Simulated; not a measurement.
# Ba3PrBr: what a guessed cell relaxes into

The task: take a trial cell of Ba3PrBr to zero force and stress.

Program: an electronic-structure code. Level of theory: DFT PBE, scalar-relativistic, plane waves, PAW; 4f electrons in the core of a trivalent norm-conserving potential. These are calculated values, not measurements.

## 1. The structure to begin with

The structure is cubic, space group Pm-3m (No. 221). Conventional cell: a = 5.681 Å, b = 5.681 Å, c = 5.681 Å, α = 90.00°, β = 90.00°, γ = 90.00°. Ba (site symmetry 4/mmm) has 2 Pr at 2.84 Å and 8 Ba at 4.02 Å and 4 Br at 4.02 Å as nearest neighbours. Pr (site symmetry m-3m) is surrounded by 6 Ba at 2.84 Å. Br (site symmetry m-3m) has 12 Ba at 4.02 Å as nearest neighbours.

Coordinates:

```
Ba Pr Br
1.0
     5.68148    0.00000    0.00000
     0.00000    5.68148    0.00000
     0.00000    0.00000    5.68148
Ba Pr Br
3 1 1
Direct
  0.00000 0.50000 0.50000
  0.50000 0.00000 0.50000
  0.50000 0.50000 0.00000
  0.50000 0.50000 0.50000
  0.00000 0.00000 0.00000
```

Recipe of the guess: random cell by space group and Wyckoff sites (Pm-3m, No. 221). Lengths come from tabulated atomic sizes and are only a guess.

## 2. The guess as it stands, on a coarse mesh

Input file input.yaml:

```yaml
crystal:
  lattice:
    - [5.68147552, 0.0, 0.0]
    - [0.0, 5.68147552, 0.0]
    - [0.0, 0.0, 5.68147552]
  atoms:
    - { symbol: Ba, position: [0.0, 0.5, 0.5] }
    - { symbol: Ba, position: [0.5, 0.0, 0.5] }
    - { symbol: Ba, position: [0.5, 0.5, 0.0] }
    - { symbol: Pr, position: [0.5, 0.5, 0.5] }
    - { symbol: Br, position: [0.0, 0.0, 0.0] }
basis:
  ecutwfc: 660
kpoints:
  mp_grid: { grid: [4, 4, 4] }
hamiltonian:
  xc: pbe
  pseudopotentials:
    kind: paw
    paw: { Pr: "pseudopotentials/pbe/nc/lanthanide_3plus/Pr.nc.paw" }
scf:
  occupations: { method: gaussian, width: 0.1 }
  lower_state_search: "off"
output:
  forces: true
  stress: true
  eigenvalues: true
```

On the command line:

```
> dft run input.yaml --threads 1 --pin off --max-ram 2560MiB --backend cpu --events-out ev --progress --plain --runs-dir out
```

What it wrote (excerpt; [...] marks lines left out):

```text
Warning: RAYON_NUM_THREADS=1 ignored (pool sized by the plan → 1); use --threads N
Pr: read from a norm-conserving record beside PAW files; such a site has no one-centre terms, and under a hybrid no exact exchange with its core (scaled_semilocal), whatever hamiltonian.pseudopotentials.frozen_core_exchange says
[...]
Pseudopotentials: kind: paw
Pseudopotential: Ba, paw, valence charge 10, recommended cutoff 420 eV (normal), Ba.paw
Pseudopotential: Pr, nc, valence charge 11, recommended cutoff 653.07327 eV (normal), <dir>
Pseudopotential: Br, paw, valence charge 7, recommended cutoff 420 eV (normal), Br.paw
Functional definition: PBE
[...]
Crystal: 5 atoms, lattice volume = 183.393 Å³
[...]
SCF converged after 10 iterations
Free energy (F): -21632.030502 eV
[...]
E sigma→0 (E₀):  -21632.021523 eV
Entropy (-TS):   -0.017959 eV (-3.592 meV/atom)
Fermi energy:    9.799221 eV
[...]
--- Forces (eV/Å), atoms counted from 1 ---
  atom   1  Ba     0.00000000     0.00000000     0.00000000
  atom   2  Ba     0.00000000    -0.00000000     0.00000000
  atom   3  Ba    -0.00000000    -0.00000000    -0.00000000
  atom   4  Pr     0.00000000     0.00000000     0.00000000
  atom   5  Br    -0.00000000     0.00000000     0.00000000
[...]
--- Stress (GPa, compression-positive) ---
        8.840270       0.000000       0.000000
        0.000000       8.840270       0.000000
        0.000000       0.000000       8.840270
  P = ⅓ Tr σ = 8.8403 GPa (88.403 kbar)
--- Band table (eV; the first three rows and the last of 10) ---
[...]
```

Wall time 7.1 s (1 thread of Arm Neoverse V2, shared host); peak memory 0.47 GiB.

Read-out: pressure 8.8 GPa, largest force 0.00 eV/Å, gap on this mesh none (metal). A cheap, loose relaxation comes first.

(Part 1 of 3 ends here.)
